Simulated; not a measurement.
**CdBr2: a trial structure relaxed**

The task: take a trial cell of CdBr2 to zero force and stress.

Computed with an electronic-structure code (DFT PBE, scalar-relativistic, plane waves, PAW, unless a step's input says otherwise).

### 1 Starting point

Symmetry: I4/mmm, No. 139, tetragonal system. The conventional cell has a = 6.537 Å, b = 6.537 Å, c = 4.301 Å, α = 90.00°, β = 90.00°, γ = 90.00°. Cd (site symmetry 4/mmm) is surrounded by 8 Br at 3.44 Å. Around Br (site symmetry -4m2) lie 2 Br at 2.15 Å.

Structure file:

```cif
data_structure
_symmetry_space_group_name_H-M 'P 1'
_symmetry_Int_Tables_number 1
_cell_length_a 5.0985
_cell_length_b 5.0985
_cell_length_c 5.0985
_cell_angle_alpha 100.250
_cell_angle_beta 100.250
_cell_angle_gamma 130.099
_cell_volume 91.92
loop_
_atom_site_label
_atom_site_type_symbol
_atom_site_fract_x
_atom_site_fract_y
_atom_site_fract_z
_atom_site_occupancy
Cd1 Cd 0.50000 0.50000 0.00000 1
Br1 Br 0.75000 0.25000 0.50000 1
Br2 Br 0.25000 0.75000 0.50000 1
```

Recipe of the guess: random cell by space group and Wyckoff sites (I4/mmm, No. 139). The dimensions are guesses.

### 2 The guess as it stands, on a coarse mesh

Input file input.yaml:

```yaml
crystal:
  lattice:
    - [-3.26874465, 3.26874465, 2.15073204]
    - [3.26874465, -3.26874465, 2.15073204]
    - [3.26874465, 3.26874465, -2.15073204]
  atoms:
    - { symbol: Cd, position: [0.5, 0.5, 0.0] }
    - { symbol: Br, position: [0.75, 0.25, 0.5] }
    - { symbol: Br, position: [0.25, 0.75, 0.5] }
basis:
  ecutwfc: 420
kpoints:
  mp_grid: { grid: [6, 6, 6] }
hamiltonian:
  xc: pbe
scf:
  occupations: { method: gaussian, width: 0.1 }
  lower_state_search: "off"
output:
  forces: true
  stress: true
  eigenvalues: true
```

Launch:

```sh
$ dft run input.yaml --threads 1 --pin off --max-ram 2560MiB --backend cpu --events-out ev --progress --plain --runs-dir out
```

What it wrote (excerpt; [...] marks lines left out):

```text
[...]
SCF converged after 7 iterations
Free energy (F): -13817.679172 eV
[...]
E sigma→0 (E₀):  -13817.675857 eV
Entropy (-TS):   -0.006630 eV (-2.210 meV/atom)
Fermi energy:    5.554380 eV
[...]
--- Forces (eV/Å), atoms counted from 1 ---
  atom   1  Cd     0.00000000    -0.00000000    -0.00000000
  atom   2  Br    -0.00000000     0.00000000     0.00000000
  atom   3  Br    -0.00000000     0.00000000     0.00000000
[...]
--- Stress (GPa, compression-positive) ---
        1.133766       0.000000      -0.000000
        0.000000       1.133766       0.000000
        0.000000       0.000000      60.192268
  P = ⅓ Tr σ = 20.8199 GPa (208.199 kbar)
--- Band table (eV; the first three rows and the last of 30) ---
  k-point 0: bands = ["-96.0365", "-57.1031", "-57.1031", "-57.0920", "-13.6091", "-6.5682", "-4.5462", "-1.9432", "-1.9397", "-1.9124", "-1.9124", "-1.9123", "0.0068", "0.0068", "3.3112", "4.9732", "4.9732", "10.1253", "10.6169", "10.6169", "12.0055"]
[...]
```

Wall time 1.6 s (1 thread of Intel Xeon 6985P-C at 2.30GHz (Granite Rapids), shared host); peak memory 0.39 GiB.

From the probe: pressure 20.8 GPa, largest force 0.00 eV/Å, gap on this mesh none (metal). A guess like this is first relaxed loosely on the coarse mesh.

### 3 A loose first relaxation

Changes to input.yaml since step 2:

```diff
@@ -22 +22,6 @@
   eigenvalues: true
+relax:
+  adjacent_minimum: "off"
+  f_tol: 0.04
+  max_steps: 70
+  cell: { stress_tol: 0.4 }
```

Launch:

```sh
$ dft run input.yaml --threads 1 --pin off --max-ram 2560MiB --backend cpu --events-out ev --progress --plain --runs-dir out
```

What it wrote:

```text
Warning: RAYON_NUM_THREADS=1 ignored (pool sized by the plan → 1); use --threads N
Engine: dft, x86_64-unknown-linux-gnu
Pseudopotentials: kind: paw
Pseudopotential: Cd, paw, valence charge 20, recommended cutoff 420 eV (normal), Cd.paw
Pseudopotential: Br, paw, valence charge 7, recommended cutoff 420 eV (normal), Br.paw
Functional definition: PBE
  parameter kappa = 0.804
  parameter beta = 0.06672455060314922
  exchange = pbe_x(kappa = kappa, mu = beta*pi^2/3)
  correlation = pbe_c(beta = beta)
Crystal: 3 atoms, lattice volume = 91.920 Å³
Basis set: ecut = 420 eV, 1839 PW (Γ), exchange–correlation on 72×72×72 points (8 copies of the dense FFT grid, shifted against one another)
Bands: 21, of which v1, the nominal top of the filled ones, is band 17 counted from 1 (16 counted from 0)
Symmetry: 16 space group operations
Space group: I4/mmm (ITA 139), of the structure as read, at distance tolerance 4.5e-5 Å
k-points: 30 of 216
Non-local potential: Cd, projectors of the file, l = 0: 3, l = 1: 2, l = 2: 2, l = 3: 1
Non-local potential: Br, projectors of the file, l = 0: 2, l = 1: 2, l = 2: 2
PAW form: soft (Blöchl's): semilocal exchange-correlation on the pseudo side does not see the compensation charge
PAW one-centre angular grid: Cd, 590 points (default); XC on 64 Gauss nodes
PAW one-centre angular grid: Br, 110 points (default); XC on 64 Gauss nodes
Initial density: superposition of atomic densities (neutral atoms: chi_scale 0, normalization atom), corrected by the library's trained network
Initial wavefunctions: pseudopotential atomic-orbital guess
Functional: x = pbe(κ = 0.804, μ = 0.2195149727645171), c = pbe(β = 0.06672455060314922)
SCF iter   1: F=—  HF=-13817.740191 eV  |F-HF|=—  |Δ(HF+E_count)|=         —  Δρ=6.66e-3  dr2=1.39e-1  ethr=1.77e-3  ⟨swp⟩=6.6  Hψ=3357  notcnv=0
preconditioner: auto → LDOS  [insulator: Δε(μ)=0.147 eV  Ē_g=11.346 eV  σ=0.100 eV  W_gap=0.63  n_scr=16 (ndim 8)  ℏωp=19.7 eV  f_vac=0.082  D(μ)=1.12/eV (n_scr^D=4)  ε∞_Penn≈4.0  β→1.0]
SCF iter   2: F=—  HF=-13817.682371 eV  |F-HF|=—  |Δ(HF+E_count)|=   5.78e-2  Δρ=2.76e-3  dr2=1.04e-2  ethr=4.10e-4  ⟨swp⟩=2.1  Hψ=1130  notcnv=0  defer=1
SCF iter   3: F=—  HF=-13817.679889 eV  |F-HF|=—  |Δ(HF+E_count)|=   2.48e-3  Δρ=1.70e-3  dr2=2.67e-3  ethr=3.05e-5  ⟨swp⟩=2.4  Hψ=1217  notcnv=0  defer=1
SCF iter   4: F=—  HF=-13817.679278 eV  |F-HF|=—  |Δ(HF+E_count)|=   6.12e-4  Δρ=1.09e-3  dr2=6.46e-4  ethr=7.85e-6  ⟨swp⟩=2.1  Hψ=1125  notcnv=0  defer=1
SCF iter   5: F=—  HF=-13817.679134 eV  |F-HF|=—  |Δ(HF+E_count)|=   1.44e-4  Δρ=1.41e-4  dr2=1.63e-5  ethr=1.90e-6  ⟨swp⟩=2.3  Hψ=1106  notcnv=0  defer=1
SCF iter   6: F=—  HF=-13817.679171 eV  |F-HF|=—  |Δ(HF+E_count)|=   3.76e-5  Δρ=3.13e-5  dr2=5.70e-7  ethr=4.79e-8  ⟨swp⟩=2.4  Hψ=1053  notcnv=0  defer=1
SCF iter   7: F=-13817.679172 eV  HF=-13817.679172 eV  |F-HF|=9.96e-9  |Δ(HF+E_count)|=   8.55e-7  Δρ=3.27e-6  dr2=9.80e-9  ethr=2.94e-10  ⟨swp⟩=7.2  Hψ=3150  notcnv=0
SCF 1 converged in 7 iterations: F = -13817.679172 eV  dr2 = 9.80e-9
relax step   1: F+E_penalty+E_count = -13817.67917203 eV  Δ(F+E_penalty+E_count) = +0.000e0 eV  max|allowed force component| = 5.782e-18 eV/Å  Δτ_max = 0.0000 Å  P = +20.820 GPa  Ω = 91.920 Å³  (7 SCF iters, dr2 threshold 1.00e-7 eV, accepted)
Crystal: 3 atoms, lattice volume = 96.569 Å³
Basis set: ecut = 420 eV, 1911 PW (Γ), exchange–correlation on 72×72×72 points (8 copies of the dense FFT grid, shifted against one another)
Initial density: handed on by an earlier stage of this run
Initial wavefunctions: those handed on with the density
iter 1 solved again at ethr=3.53e-5 eV; its pass at ethr=3.10e-3 eV (dr2=1.20e-2 eV) is discarded
SCF iter   1: F=—  HF=-13819.009935 eV  |F-HF|=—  |Δ(HF+E_count)|=         —  Δρ=3.42e-3  dr2=1.24e-2  ethr=3.53e-5  ⟨swp⟩=2.3  Hψ=4083  notcnv=0
preconditioner: auto → LDOS  [insulator: Δε(μ)=0.108 eV  Ē_g=11.050 eV  σ=0.100 eV  W_gap=0.51  n_scr=16 (ndim 8)  ℏωp=19.3 eV  f_vac=0.105  D(μ)=2.21/eV (n_scr^D=16)  ε∞_Penn≈4.0  β→1.0]
SCF iter   2: F=—  HF=-13819.005556 eV  |F-HF|=—  |Δ(HF+E_count)|=   4.38e-3  Δρ=1.76e-3  dr2=2.32e-3  ethr=3.53e-5  ⟨swp⟩=2.0  Hψ=1020  notcnv=0
SCF iter   3: F=—  HF=-13819.005213 eV  |F-HF|=—  |Δ(HF+E_count)|=   3.43e-4  Δρ=1.04e-3  dr2=7.06e-4  ethr=6.83e-6  ⟨swp⟩=2.1  Hψ=1136  notcnv=0
SCF iter   4: F=—  HF=-13819.004969 eV  |F-HF|=—  |Δ(HF+E_count)|=   2.44e-4  Δρ=1.67e-4  dr2=3.61e-5  ethr=2.08e-6  ⟨swp⟩=2.2  Hψ=984  notcnv=0
SCF iter   5: F=—  HF=-13819.004981 eV  |F-HF|=—  |Δ(HF+E_count)|=   1.22e-5  Δρ=5.54e-5  dr2=5.07e-6  ethr=1.06e-7  ⟨swp⟩=2.1  Hψ=974  notcnv=0
SCF iter   6: F=—  HF=-13819.004981 eV  |F-HF|=—  |Δ(HF+E_count)|=   1.73e-7  Δρ=1.25e-5  dr2=3.85e-7  ethr=1.49e-8  ⟨swp⟩=2.4  Hψ=1011  notcnv=0
SCF iter   7: F=-13819.004981 eV  HF=-13819.004981 eV  |F-HF|=7.76e-9  |Δ(HF+E_count)|=   7.93e-8  Δρ=2.70e-6  dr2=1.68e-8  ethr=8.82e-10  ⟨swp⟩=6.6  Hψ=2752  notcnv=0
the search or the solves at the SCF's close seem to have found levels that the self-consistency loop had missed (the run counts 1). By its estimate they hold under 1e-12 electrons; where the run keeps them, the occupations were computed again with them
SCF 2 converged in 7 iterations: F = -13819.004981 eV  dr2 = 1.68e-8
relax step   2: F+E_penalty+E_count = -13819.00498102 eV  Δ(F+E_penalty+E_count) = -1.326e0 eV  max|allowed force component| = 1.619e-17 eV/Å  Δτ_max = 0.0000 Å  P = +12.821 GPa  Ω = 96.569 Å³  energy of the carried Pulay correction = -7.833e-4 eV  (7 SCF iters, dr2 threshold 3.00e-7 eV, accepted)
Crystal: 3 atoms, lattice volume = 101.986 Å³
Basis set: ecut = 420 eV, 1991 PW (Γ), exchange–correlation on 72×72×72 points (8 copies of the dense FFT grid, shifted against one another)
iter 1 solved again at ethr=2.59e-5 eV; its pass at ethr=3.10e-3 eV (dr2=8.82e-3 eV) is discarded
SCF iter   1: F=—  HF=-13819.777702 eV  |F-HF|=—  |Δ(HF+E_count)|=         —  Δρ=2.80e-3  dr2=8.58e-3  ethr=2.59e-5  ⟨swp⟩=2.9  Hψ=4475  notcnv=0
preconditioner: auto → LDOS  [metal: Δε(μ)=0.007 eV  Ē_g=10.723 eV  σ=0.100 eV  W_gap=0.04  n_scr=16 (ndim 8)  ℏωp=18.7 eV  f_vac=0.127  D(μ)=2.36/eV (n_scr^D=16)  β→1.0]
SCF iter   2: F=—  HF=-13819.775193 eV  |F-HF|=—  |Δ(HF+E_count)|=   2.51e-3  Δρ=1.85e-3  dr2=2.45e-3  ethr=2.52e-5  ⟨swp⟩=2.0  Hψ=1053  notcnv=0
SCF iter   3: F=—  HF=-13819.774766 eV  |F-HF|=—  |Δ(HF+E_count)|=   4.27e-4  Δρ=8.85e-4  dr2=6.41e-4  ethr=7.21e-6  ⟨swp⟩=2.0  Hψ=1129  notcnv=0
SCF iter   4: F=—  HF=-13819.774556 eV  |F-HF|=—  |Δ(HF+E_count)|=   2.10e-4  Δρ=1.81e-4  dr2=5.43e-5  ethr=1.89e-6  ⟨swp⟩=2.1  Hψ=909  notcnv=0
SCF iter   5: F=—  HF=-13819.774551 eV  |F-HF|=—  |Δ(HF+E_count)|=   5.37e-6  Δρ=5.67e-5  dr2=8.09e-6  ethr=1.60e-7  ⟨swp⟩=2.0  Hψ=926  notcnv=0
SCF iter   6: F=—  HF=-13819.774549 eV  |F-HF|=—  |Δ(HF+E_count)|=   1.80e-6  Δρ=1.20e-5  dr2=4.48e-7  ethr=2.38e-8  ⟨swp⟩=2.0  Hψ=947  notcnv=0
SCF iter   7: F=-13819.774549 eV  HF=-13819.774549 eV  |F-HF|=1.86e-9  |Δ(HF+E_count)|=   1.62e-7  Δρ=2.41e-6  dr2=1.17e-8  ethr=8.82e-10  ⟨swp⟩=6.3  Hψ=2828  notcnv=0
the search or the solves at the SCF's close seem to have found levels that the self-consistency loop had missed (the run counts 2). By its estimate they hold under 1e-12 electrons; where the run keeps them, the occupations were computed again with them
SCF 3 converged in 7 iterations: F = -13819.774549 eV  dr2 = 1.17e-8
relax step   3: F+E_penalty+E_count = -13819.77454893 eV  Δ(F+E_penalty+E_count) = -7.696e-1 eV  max|allowed force component| = 9.252e-18 eV/Å  Δτ_max = 0.0000 Å  P = +7.229 GPa  Ω = 101.986 Å³  energy of the carried Pulay correction = -1.643e-3 eV  (7 SCF iters, dr2 threshold 3.00e-7 eV, accepted)
[... from here on, the SCF cycles and remarks between the steps are left out ...]
relax step   4: F+E_penalty+E_count = -13820.20429865 eV  Δ(F+E_penalty+E_count) = -4.297e-1 eV  max|allowed force component| = 9.252e-18 eV/Å  Δτ_max = 0.0000 Å  P = +3.509 GPa  Ω = 110.259 Å³  energy of the carried Pulay correction = -2.842e-3 eV  (7 SCF iters, dr2 threshold 3.00e-7 eV, accepted)
relax step   5: F+E_penalty+E_count = -13820.47859444 eV  Δ(F+E_penalty+E_count) = -2.743e-1 eV  max|allowed force component| = 9.252e-18 eV/Å  Δτ_max = 0.0000 Å  P = +1.257 GPa  Ω = 113.669 Å³  energy of the carried Pulay correction = -3.352e-3 eV  (8 SCF iters, dr2 threshold 3.00e-7 eV, accepted)
relax step   6: F+E_penalty+E_count = -13820.71012950 eV  Δ(F+E_penalty+E_count) = -2.315e-1 eV  max|allowed force component| = 4.626e-18 eV/Å  Δτ_max = 0.0000 Å  P = -0.691 GPa  Ω = 113.079 Å³  energy of the carried Pulay correction = -3.347e-3 eV  (8 SCF iters, dr2 threshold 3.00e-7 eV, accepted)
relax step   7: F+E_penalty+E_count = -13820.94570121 eV  Δ(F+E_penalty+E_count) = -2.356e-1 eV  max|allowed force component| = 8.095e-18 eV/Å  Δτ_max = 0.0000 Å  P = -2.484 GPa  Ω = 106.602 Å³  energy of the carried Pulay correction = -2.563e-3 eV  (6 SCF iters, dr2 threshold 3.00e-7 eV, accepted)
relax step   8: F+E_penalty+E_count = -13821.05997046 eV  Δ(F+E_penalty+E_count) = -1.143e-1 eV  max|allowed force component| = 1.156e-17 eV/Å  Δτ_max = 0.0000 Å  P = -1.942 GPa  Ω = 97.462 Å³  energy of the carried Pulay correction = -1.282e-3 eV  (7 SCF iters, dr2 threshold 3.00e-7 eV, accepted)
relax step   9: F+E_penalty+E_count = -13821.18860013 eV  Δ(F+E_penalty+E_count) = -1.286e-1 eV  max|allowed force component| = 1.735e-17 eV/Å  Δτ_max = 0.0000 Å  P = +0.215 GPa  Ω = 87.947 Å³  energy of the carried Pulay correction = +2.092e-4 eV  (6 SCF iters, dr2 threshold 3.00e-7 eV, accepted)
relax step  10: F+E_penalty+E_count = -13821.32188374 eV  Δ(F+E_penalty+E_count) = -1.333e-1 eV  max|allowed force component| = 7.517e-18 eV/Å  Δτ_max = 0.0000 Å  P = +2.418 GPa  Ω = 79.815 Å³  energy of the carried Pulay correction = +1.593e-3 eV  (6 SCF iters, dr2 threshold 3.00e-7 eV, accepted)
relax step  11: F+E_penalty+E_count = -13821.38426343 eV  Δ(F+E_penalty+E_count) = -6.238e-2 eV  max|allowed force component| = 6.939e-18 eV/Å  Δτ_max = 0.0000 Å  P = +2.547 GPa  Ω = 75.205 Å³  energy of the carried Pulay correction = +2.399e-3 eV  (6 SCF iters, dr2 threshold 3.00e-7 eV, accepted)
relax step  12: F+E_penalty+E_count = -13821.39947324 eV  Δ(F+E_penalty+E_count) = -1.521e-2 eV  max|allowed force component| = 1.041e-17 eV/Å  Δτ_max = 0.0000 Å  P = +0.438 GPa  Ω = 77.147 Å³  energy of the carried Pulay correction = +2.016e-3 eV  (6 SCF iters, dr2 threshold 3.00e-7 eV, accepted)
relax step  13: F+E_penalty+E_count = -13821.39985699 eV  Δ(F+E_penalty+E_count) = -3.837e-4 eV  max|allowed force component| = 3.469e-18 eV/Å  Δτ_max = 0.0000 Å  P = -0.021 GPa  Ω = 77.462 Å³  energy of the carried Pulay correction = +1.952e-3 eV  (5 SCF iters, dr2 threshold 3.00e-7 eV, accepted)
relax step  14: F+E_penalty+E_count = -13821.94101483 eV  Δ(F+E_penalty+E_count) = -5.412e-1 eV  max|allowed force component| = 1.041e-17 eV/Å  Δτ_max = 0.0000 Å  P = +6.876 GPa  Ω = 77.462 Å³  stress off target by 1.94e1 GPa  SCF on the basis re-selected at this cell (its energy is not comparable with the rows above)  (8 SCF iters)
relax step  15: F+E_penalty+E_count = -13822.21239899 eV  Δ(F+E_penalty+E_count) = -2.714e-1 eV  max|allowed force component| = 9.252e-18 eV/Å  Δτ_max = 0.0000 Å  P = +6.158 GPa  Ω = 77.338 Å³  energy of the carried Pulay correction = +3.990e-5 eV  (5 SCF iters, dr2 threshold 3.00e-7 eV, accepted)
relax step  16: F+E_penalty+E_count = -13822.41037947 eV  Δ(F+E_penalty+E_count) = -1.980e-1 eV  max|allowed force component| = 3.469e-18 eV/Å  Δτ_max = 0.0000 Å  P = +2.946 GPa  Ω = 81.312 Å³  energy of the carried Pulay correction = -7.026e-4 eV  (5 SCF iters, dr2 threshold 3.00e-7 eV, accepted)
relax step  17: F+E_penalty+E_count = -13822.51530695 eV  Δ(F+E_penalty+E_count) = -1.049e-1 eV  max|allowed force component| = 2.313e-18 eV/Å  Δτ_max = 0.0000 Å  P = +1.179 GPa  Ω = 83.943 Å³  energy of the carried Pulay correction = -1.156e-3 eV  (5 SCF iters, dr2 threshold 3.00e-7 eV, accepted)
relax step  18: F+E_penalty+E_count = -13822.55747036 eV  Δ(F+E_penalty+E_count) = -4.216e-2 eV  max|allowed force component| = 3.469e-18 eV/Å  Δτ_max = 0.0000 Å  P = +0.167 GPa  Ω = 85.590 Å³  energy of the carried Pulay correction = -1.421e-3 eV  (5 SCF iters, dr2 threshold 3.00e-7 eV, accepted)
relax step  19: F+E_penalty+E_count = -13822.55926364 eV  Δ(F+E_penalty+E_count) = -1.793e-3 eV  max|allowed force component| = 2.313e-18 eV/Å  Δτ_max = 0.0000 Å  P = -0.008 GPa  Ω = 85.887 Å³  energy of the carried Pulay correction = -1.467e-3 eV  (4 SCF iters, dr2 threshold 3.00e-7 eV, accepted)
Basis set: ecut = 420 eV, 1687 PW (Γ), exchange–correlation on 72×72×72 points (8 copies of the dense FFT grid, shifted against one another)
iter 1 solved again at ethr=1.63e-7 eV; its pass at ethr=3.10e-3 eV (dr2=5.53e-5 eV) is discarded
SCF iter   1: F=—  HF=-13822.564034 eV  |F-HF|=—  |Δ(HF+E_count)|=         —  Δρ=2.12e-4  dr2=5.60e-6  ethr=1.63e-7  ⟨swp⟩=4.1  Hψ=4859  notcnv=0
preconditioner: auto → none  [insulator: Δε(μ)=0.232 eV  Ē_g=11.408 eV  σ=0.100 eV  W_gap=0.86  n_scr=14 (ndim 8)  ℏωp=20.4 eV  f_vac=0.094  D(μ)=0.07/eV (n_scr^D=0)  ε∞_Penn≈4.2]
SCF iter   2: F=—  HF=-13822.564041 eV  |F-HF|=—  |Δ(HF+E_count)|=   7.46e-6  Δρ=1.04e-4  dr2=1.35e-6  ethr=1.65e-8  ⟨swp⟩=2.0  Hψ=1051  notcnv=0
SCF iter   3: F=—  HF=-13822.564064 eV  |F-HF|=—  |Δ(HF+E_count)|=   2.29e-5  Δρ=3.67e-5  dr2=3.38e-7  ethr=3.97e-9  ⟨swp⟩=2.4  Hψ=1153  notcnv=0
SCF iter   4: F=—  HF=-13822.564065 eV  |F-HF|=—  |Δ(HF+E_count)|=   6.26e-7  Δρ=4.10e-6  dr2=8.05e-9  ethr=9.93e-10  ⟨swp⟩=2.6  Hψ=1158  notcnv=0
SCF iter   5: F=-13822.564065 eV  HF=-13822.564065 eV  |F-HF|=9.39e-10  |Δ(HF+E_count)|=   7.81e-9  Δρ=1.20e-6  dr2=4.28e-10  ethr=5.65e-12  ⟨swp⟩=6.3  Hψ=2774  notcnv=0
SCF 20 converged in 5 iterations: F = -13822.564065 eV  dr2 = 4.28e-10
relax step  20: F+E_penalty+E_count = -13822.56406470 eV  Δ(F+E_penalty+E_count) = -4.801e-3 eV  max|allowed force component| = 1.446e-18 eV/Å  Δτ_max = 0.0000 Å  P = +0.107 GPa  Ω = 85.887 Å³  stress off target by 3.13e-1 GPa  SCF on the basis re-selected at this cell (its energy is not comparable with the rows above)  (5 SCF iters)
basis re-selected at this cell: Δ(F+E_penalty+E_count) = -4.801e-3 eV, ΔP = +0.115 GPa vs the last step (what re-selecting the basis moved, of the pressure what is left beyond the Pulay correction that the steps carried, after the strain that the cell walked since its last selection, with what the two solves' SCF thresholds leave and, on support functions, any second-order correction that the steps lacked; it is no measure of the basis error at this ecutwfc). The dense FFT grid was sized anew with the basis: this SCF ran on 36×36×36 points, the steps before it on 32×32×32, so part of this shift can come from that change (see relax.cell in the input reference). This SCF's stress stands 3.13e-1 GPa from its target on what of the cell is left free (relax.cell.stress_tol is 4.00e-1 GPa) and its largest allowed force component is 1.45e-18 eV/Å (relax.f_tol is 4.00e-2 eV/Å): within both
SCF converged after 5 iterations
Free energy (F): -13822.564065 eV
Harris-Foulkes:  -13822.564065 eV  (|F-HF|=9.39e-10)
Internal energy: -13822.563728 eV  (E = F + TS)
E sigma→0 (E₀):  -13822.563896 eV
Entropy (-TS):   -0.000337 eV (-0.112 meV/atom)
Fermi energy:    5.278563 eV
--- Per-component energies (eV) ---
  E_band       = -561.938967
  E_kinetic    = 770.029029
  E_local      = -4620.208484  (includes V_loc(G=0)·N_el)
  E_nonlocal   = 176.183556
  E_hartree    = 2052.445114
  E_xc         = -703.542498
  E_vxc        = -425.864273  (∫ρ·V_xc dr)
  E_paw        = -8578.838548  (= ΣΔE_a)
  E_vpaw       = -566.969072  (= ΣTr[D̂ρ^β])
  E_aug_tail   = 0.000013  (compensation charges beyond the density's cutoff)
  E_ewald      = -2918.631910
  E_smearing   = -0.000337  (= −TS)
  E_closure    = -0.000000  (closes the sum)
  Σ components = -13822.564065   (vs F -13822.564065, Δ=0.00e0)
--- Forces (eV/Å), atoms counted from 1 ---
  atom   1  Cd    -0.00000000    -0.00000000    -0.00000000
  atom   2  Br     0.00000000     0.00000000     0.00000000
  atom   3  Br     0.00000000    -0.00000000     0.00000000
  max |Σ_I F_I| component: 8.67e-19 eV/Å
--- Stress (GPa, compression-positive) ---
        0.004156       0.000000       0.000000
        0.000000       0.004156       0.000000
        0.000000      -0.000000       0.313454
  P = ⅓ Tr σ = 0.1073 GPa (1.073 kbar)
--- Band table (eV; the first three rows and the last of 30) ---
  k-point 0: bands = ["-96.6381", "-57.7137", "-57.7130", "-57.7130", "-9.2601", "-7.9909", "-2.6909", "-2.6909", "-2.6907", "-2.5056", "-2.5054", "3.0379", "3.0592", "3.0592", "4.2258", "4.2258", "4.2685", "5.3627", "9.8836", "9.8852", "9.8852"]
  k-point 1: bands = ["-96.6381", "-57.7137", "-57.7130", "-57.7130", "-9.1476", "-8.1057", "-2.6633", "-2.6631", "-2.5971", "-2.5154", "-2.5010", "2.6496", "2.6703", "2.7020", "3.4719", "4.4332", "4.4735", "6.4593", "9.5542", "10.6773", "10.6774"]
  k-point 2: bands = ["-96.6381", "-57.7137", "-57.7130", "-57.7130", "-8.9031", "-8.3168", "-2.6032", "-2.6023", "-2.5408", "-2.4917", "-2.4384", "1.1275", "2.0529", "2.0718", "4.4696", "4.7733", "4.8100", "6.9893", "9.7257", "12.4643", "12.4707"]
  k-point 29: bands = ["-96.6381", "-57.7137", "-57.7130", "-57.7130", "-8.7580", "-8.4254", "-2.5696", "-2.5696", "-2.5593", "-2.4865", "-2.3695", "0.5237", "1.8036", "1.8036", "4.9475", "4.9475", "5.1311", "6.9688", "10.2426", "13.0458", "13.4963"]
--- Relaxed structure (18 steps of the walk, 18 accepted, 2 SCFs on fresh bases) ---
  F+E_penalty+E_count = -13822.56406470 eV   max|allowed force component| = 1.446e-18 eV/Å   (the final SCF, on the basis selected at the relaxed cell)
  cell:  # Å, volume = 85.8874 Å³
    - [-2.4793167725428624, 2.4793167725428624, 3.4930545679633376]
    - [2.4793167725428624, -2.4793167725428624, 3.4930545679633376]
    - [2.4793167725428624, 2.4793167725428624, -3.4930545679633376]
  atoms:
    - { symbol: Cd, position: [0.5, 0.5, -1.1552071946925966e-34] }
    - { symbol: Br, position: [0.75, 0.25000000000000006, 0.5] }
    - { symbol: Br, position: [0.25000000000000006, 0.75, 0.5] }
```

It took 30 s on 1 thread of Intel Xeon 6985P-C at 2.30GHz (Granite Rapids), shared host; peak memory 0.42 GiB.

Relaxation path:

| step | energy from step 1 (eV/cell) | largest force component (eV/Å) | pressure (GPa) | volume (Å³) |
| --- | --- | --- | --- | --- |
| 1 | 0.0000 | 0.0000 | 20.82 | 91.92 |
| 2 | -1.3258 | 0.0000 | 12.82 | 96.57 |
| 3 | -2.0954 | 0.0000 | 7.23 | 101.99 |
| 4 | -2.5251 | 0.0000 | 3.51 | 110.26 |
| 5 | -2.7994 | 0.0000 | 1.26 | 113.67 |
| 6 | -3.0310 | 0.0000 | -0.69 | 113.08 |
| 7 | -3.2665 | 0.0000 | -2.48 | 106.60 |
| 8 | -3.3808 | 0.0000 | -1.94 | 97.46 |
| 9 | -3.5094 | 0.0000 | 0.21 | 87.95 |
| 10 | -3.6427 | 0.0000 | 2.42 | 79.82 |
| 11 | -3.7051 | 0.0000 | 2.55 | 75.21 |
| 12 | -3.7203 | 0.0000 | 0.44 | 77.15 |
| 13 | -3.7207 | 0.0000 | -0.02 | 77.46 |
| 14 | -4.2618 | 0.0000 | 6.88 | 77.46 |
| 15 | -4.5332 | 0.0000 | 6.16 | 77.34 |
| 16 | -4.7312 | 0.0000 | 2.95 | 81.31 |
| 17 | -4.8361 | 0.0000 | 1.18 | 83.94 |
| 18 | -4.8783 | 0.0000 | 0.17 | 85.59 |
| 19 | -4.8801 | 0.0000 | -0.01 | 85.89 |
| 20 | -4.8849 | 0.0000 | 0.11 | 85.89 |

Step 1 is the start. Steps 14, 20 each repeat the geometry before them on a plane-wave basis chosen anew, so the energy can jump there without any move.

Lengths and angles in the start's conventional setting:

|  | before | after | change |
| --- | --- | --- | --- |
| a (Å) | 6.537 | 4.959 | -24.2 % |
| b (Å) | 6.537 | 4.959 | -24.2 % |
| c (Å) | 4.301 | 6.986 | +62.4 % |
| volume (Å³/atom) | 30.64 | 28.63 | -6.6 % |
| shortest distance (Å) | 2.151 | 3.033 | +41.0 % |
| space group (0.01 Å) | I4/mmm | I4/mmm | same |

Forces and stress were held to the start's 16 operations: a distortion of lower symmetry was not tested.

(Part 1 of 2 ends here.)
